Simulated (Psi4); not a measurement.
# CH3Se− (SMILES C[Se-]): TPSSh/cc-pVTZ

Aim: the energy change on altering one bond length of CH3Se− at TPSSh/cc-pVTZ, from 2 runs. 

Program for the calculation: Psi4 1.11.

## 1. The system as given

The species is CH3Se− (5 atoms), meant as a singlet with charge -1. SMILES: `C[Se-]`. Geometry: a GFN2-xTB relaxation, a rough one for these elements and not checked as a minimum.

Bond lengths: C1–Se2 1.944 Å, C1–H3 1.088 Å, C1–H4 1.088 Å, C1–H5 1.088 Å. Angles: Se2–C1–H3 109.0°, Se2–C1–H4 108.9°, Se2–C1–H5 108.7°, H3–C1–H4 110.1°, H3–C1–H5 110.1°, H4–C1–H5 110.1°.

## 2. The energy at TPSSh/cc-pVTZ

File run_ase.py:

```python
import numpy as np
from ase.calculators.psi4 import Psi4
from ase import Atoms

a = Atoms(['C', 'Se', 'H', 'H', 'H'], positions=[
    [-0.118970, -0.107340, 0.077230],
    [1.186170, 1.062150, -0.764610],
    [0.186880, -1.141200, -0.068390],
    [-0.164590, 0.123380, 1.139470],
    [-1.089490, 0.063010, -0.383700],
])
calc = Psi4(atoms=a, method='tpssh', basis='cc-pVTZ', memory='1600MB', num_threads=1, charge=-1, multiplicity=1, label='calc')
calc.psi4.set_options({'puream': True, 'e_convergence': 1e-09, 'd_convergence': 1e-08, 'scf_type': 'pk', 'dft_radial_points': 99, 'dft_spherical_points': 590})
a.calc = calc

print(f'energy: {a.get_potential_energy():.6f} eV')
```

Run with:

```sh
$ python run_ase.py
```

calc.dat, cut to the lines that bear on the results:

```text
[...]
  Running in c1 symmetry.
[...]
  Nuclear repulsion =   86.624632773893893
[...]
  Multiplicity = 1
[...]
  Nalpha       = 22
  Nbeta        = 22
[...]
    Number of basis functions: 115
[...]
   @RKS iter   1: -2440.56869290155555   -1.90494e+00   1.57979e-02 ADIIS/DIIS
[...]
   @RKS iter  11: -2441.48698644028264    0.00000e+00   1.54620e-09 DIIS
[...]
    Orbital Energies [Eh]
    ---------------------
    Doubly Occupied:
       1A   -453.307132     2A    -57.561473     3A    -51.585611
       4A    -51.582314     5A    -51.582313     6A     -9.928206
       7A     -7.445115     8A     -5.384752     9A     -5.373759
      10A     -5.373756    11A     -1.746898    12A     -1.743707
      13A     -1.743705    14A     -1.734950    15A     -1.734950
      16A     -0.501190    17A     -0.335712    18A     -0.205093
      19A     -0.204981    20A     -0.084708    21A      0.042686
      22A      0.042731
[...]
  @RKS Final Energy: -2441.48698644028264
   => Energetics <=
    Nuclear Repulsion Energy =             86.6246327738938930
    One-Electron Energy =               -3580.6921043281599850
    Two-Electron Energy =                1137.2435579294913168
    DFT Exchange-Correlation Energy =     -84.6630728155079026
    Empirical Dispersion Energy =           0.0000000000000000
    VV10 Nonlocal Energy =                  0.0000000000000000
    Total Energy =                      -2441.4869864402826352
[...]
 Multipole Moments:
 ------------------------------------------------------------------------------------
     Multipole            Electronic (a.u.)      Nuclear  (a.u.)        Total (a.u.)
 ------------------------------------------------------------------------------------
 L = 1.  Multiply by 2.5417464519 to convert [e a0] to [Debye]
 Dipole X            :          5.7892775           -6.1447074           -0.3554298
 Dipole Y            :          5.1846877           -5.5022803           -0.3175926
 Dipole Z            :         -3.7322367            3.9609253            0.2286886
 Magnitude           :                                                    0.5286718
[...]
```

On the terminal:

```text
Memory set to   1.490 GiB by Python driver.
  Threads set to 1 by Python driver.

  Memory set to   1.490 GiB by Python driver.
  Threads set to 1 by Python driver.
energy: -66436.244861 eV
```

Run time: 62 s. Hardware: 1 thread of Intel Xeon Platinum 8488C (Sapphire Rapids), shared host; peak memory 1.5 GiB.

## 3. The distorted shape: energy and gradient at TPSSh/cc-pVTZ

File ch3se.json:

```json
{
 "schema_name": "qcschema_input",
 "schema_version": 1,
 "molecule": {
  "schema_name": "qcschema_molecule",
  "schema_version": 2,
  "symbols": ["C", "Se", "H", "H", "H"],
  "geometry": [-0.21188554, -0.26825985, -0.15523344, 2.25447161, 1.94175595, -1.74608048, 0.36608719, -2.2219721, -0.43041536, -0.31103002, 0.23315441, 2.15328623, -2.04590254, 0.05365499, -1.0262649],
  "molecular_charge": -1,
  "molecular_multiplicity": 1,
  "fix_symmetry": "c1"
 },
 "driver": "gradient",
 "model": {
  "method": "tpssh",
  "basis": "cc-pVTZ"
 },
 "keywords": {
  "puream": true,
  "e_convergence": 1e-09,
  "d_convergence": 1e-08,
  "scf_type": "pk",
  "dft_radial_points": 99,
  "dft_spherical_points": 590,
  "scf_properties": ["QUADRUPOLE", "MAYER_INDICES", "MULLIKEN_CHARGES"]
 }
}
```

Run with:

```sh
$ psi4 --qcschema ch3se.json -n 1 --memory 1600MB
```

stdout, cut to the lines that bear on the results:

```text
[...]
                   'protocols': {'error_correction': {'default_policy': True, 'policies': None},
                                 'native_files': 'none',
[...]
  Running in c1 symmetry.
[...]
  Nuclear repulsion =   85.891720388842174
[...]
  Multiplicity = 1
[...]
  Nalpha       = 22
  Nbeta        = 22
[...]
    Number of basis functions: 115
[...]
   @RKS iter   1: -2440.55626285148719   -1.92901e+00   1.57848e-02 ADIIS/DIIS
[...]
   @RKS iter  12: -2441.47638381455181   -4.09273e-12   1.20708e-09 DIIS
[...]
  @RKS Final Energy: -2441.47638381455181
   => Energetics <=
    Nuclear Repulsion Energy =             85.8917203888421739
    One-Electron Energy =               -3579.1659236334558045
    Two-Electron Energy =                1136.4132801612038293
    DFT Exchange-Correlation Energy =     -84.6154607311420506
    Empirical Dispersion Energy =           0.0000000000000000
    VV10 Nonlocal Energy =                  0.0000000000000000
    Total Energy =                      -2441.4763838145518093
[...]
 Multipole Moments:
 ------------------------------------------------------------------------------------
     Multipole            Electronic (a.u.)      Nuclear  (a.u.)        Total (a.u.)
 ------------------------------------------------------------------------------------
 L = 1.  Multiply by 2.5417464519 to convert [e a0] to [Debye]
 Dipole X            :          5.8479900           -6.1517381           -0.3037482
 Dipole Y            :          5.1751166           -5.4667238           -0.2916073
 Dipole Z            :         -4.0066841            4.1246265            0.1179424
 Magnitude           :                                                    0.4372735
 L = 2.  Multiply by 1.3450342976 to convert [e a0^2] to [Debye ang]
 Quadrupole XX       :        -77.2766919           53.1182431          -24.1584488
 Quadrupole XY       :        -42.3130393           42.3383203            0.0252810
[...]
  -Total Gradient:
     Atom            X                  Y                   Z
    ------   -----------------  -----------------  -----------------
       1       -0.000138962824    -0.014897057238    -0.055059117860
       2       -0.010634171465    -0.009233600547     0.007306534709
       3        0.002919392924     0.003708844474    -0.005447645903
       4        0.002835843130     0.018394644730     0.058208102169
       5        0.005017050989     0.002026038727    -0.005008803534
[...]
```

The result, in JSON:

```text
{
 "driver": "gradient",
 "model": {
  "method": "tpssh",
  "basis": "cc-pVTZ"
 },
 "success": true,
 "return_result": [-0.00013896282418720401, -0.014897057237633245, -0.05505911785952477, -0.010634171464895717, -0.009233600547416239, 0.0073065347088425645, 0.0029193929241980304, 0.0037088444741669446, -0.005447645902541369, 0.0028358431301947944, 0.018394644730394354, 0.05820810216915537, 0.0050170509886458825, 0.00202603872659142, -0.005008803533727915],
 "properties": {
  "calcinfo_nbasis": 115,
  "calcinfo_nmo": 115,
  "calcinfo_nalpha": 22,
  "calcinfo_nbeta": 22,
  "calcinfo_natom": 5,
  "nuclear_repulsion_energy": 85.89172038884217,
  "return_energy": -2441.476383814552,
  "return_gradient": [-0.00013896282418720401, -0.014897057237633245, -0.05505911785952477, -0.010634171464895717, -0.009233600547416239, 0.0073065347088425645, 0.0029193929241980304, 0.0037088444741669446, -0.005447645902541369, 0.0028358431301947944, 0.018394644730394354, 0.05820810216915537, 0.0050170509886458825, 0.00202603872659142, -0.005008803533727915],
  "scf_one_electron_energy": -3579.165923633456,
  "scf_two_electron_energy": 1136.4132801612038,
  "scf_xc_energy": -84.61546073114205,
  "scf_dipole_moment": [-0.3037481502772241, -0.2916072731853392, 0.1179423926952552],
  "scf_total_energy": -2441.476383814552,
  "scf_total_gradient": [-0.00013896282418720401, -0.014897057237633245, -0.05505911785952477, -0.010634171464895717, -0.009233600547416239, 0.0073065347088425645, 0.0029193929241980304, 0.0037088444741669446, -0.005447645902541369, 0.0028358431301947944, 0.018394644730394354, 0.05820810216915537, 0.0050170509886458825, 0.00202603872659142, -0.005008803533727915],
  "scf_iterations": 12
 }
}
```

Wall time 2.4 min (1 thread of Intel Xeon Platinum 8488C (Sapphire Rapids), shared host); peak memory 1.5 GiB.

## 4. Results

At TPSSh/cc-pVTZ:

| quantity | value |
| --- | --- |
| first shape: total energy | -2441.48699 Eh |
| first shape: HOMO energy | 1.16 eV |
| first shape: LUMO energy | 5.53 eV |
| first shape: HOMO–LUMO gap (to an unbound level, set by the basis) | 4.36 eV |
| distorted shape: total energy | -2441.47638 Eh |
| distorted shape: HOMO energy | 1.11 eV |
| distorted shape: LUMO energy | 5.35 eV |
| distorted shape: HOMO–LUMO gap (to an unbound level, set by the basis) | 4.24 eV |
| distorted shape: largest force on an atom | 3.142 eV/Å |
| energy change with the C1–H4 bond stretched from 1.088 to 1.251 Å | 0.289 eV |

**Reading.** With the C1–H4 bond stretched from 1.088 to 1.251 Å the energy rises by 0.29 eV (6.7 kcal/mol). The first shape isn't relaxed at this level, so the change isn't measured from a minimum. The HOMO (first shape) lies at positive energy, 1.16 eV; only total energies tell whether the electron is bound. The HOMO (distorted shape) lies at positive energy, 1.11 eV; only total energies tell whether the electron is bound.
